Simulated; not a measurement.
# ZnGeO3: the cost of one run

Program: an electronic-structure code. Level of theory: DFT PBE, scalar-relativistic, plane waves, PAW. These are calculated values, not measurements.

### 1 The structure to begin with

It takes space group P-62m (No. 189, hexagonal). The conventional cell has a = 4.194 Å, b = 4.194 Å, c = 3.863 Å, α = 90.00°, β = 90.00°, γ = 120.00°. Zn (site symmetry -62m) is surrounded by 3 O at 1.91 Å and 2 Ge at 1.93 Å. Around Ge (site symmetry -62m) lie 2 Zn at 1.93 Å. O (site symmetry m2m) is surrounded by 1 Zn at 1.91 Å.

Coordinates:

```
Zn Ge O
1.0
     4.19416    0.00000    0.00000
    -2.09708    3.63225    0.00000
     0.00000    0.00000    3.86297
Zn Ge O
1 1 3
Cartesian
  0.0000 0.0000 1.9315
  0.0000 0.0000 0.0000
  1.9065 0.0000 1.9315
  -0.9532 1.6511 1.9315
  1.1438 1.9812 1.9315
```

The cell is invented: random cell by space group and Wyckoff sites (P-62m, No. 189). The dimensions are guesses.

### 2 A first look at the guess

Contents of input.yaml:

```yaml
crystal:
  lattice:
    - [4.1941644, 0.0, 0.0]
    - [-2.0970822, 3.63225292, 0.0]
    - [0.0, 0.0, 3.86297141]
  atoms:
    - { symbol: Zn, position: [0.0, 0.0, 0.5] }
    - { symbol: Ge, position: [0.0, 0.0, 0.0] }
    - { symbol: O, position: [0.45455967, 0.0, 0.5] }
    - { symbol: O, position: [0.0, 0.45455967, 0.5] }
    - { symbol: O, position: [0.54544033, 0.54544033, 0.5] }
basis:
  ecutwfc: 420
kpoints:
  mp_grid: { grid: [6, 6, 4] }
hamiltonian:
  xc: pbe
scf:
  occupations: { method: gaussian, width: 0.1 }
  lower_state_search: "off"
output:
  forces: true
  stress: true
  eigenvalues: true
```

Launch:

```sh
> dft run input.yaml --threads 1 --pin off --max-ram 2560MiB --backend cpu --events-out ev --progress --plain --runs-dir out
```

**Question.** How long does this run take on 1 thread of Arm Neoverse V2, shared host, and how much memory does it need?

About 4 s, with a peak of 0.34 GiB.
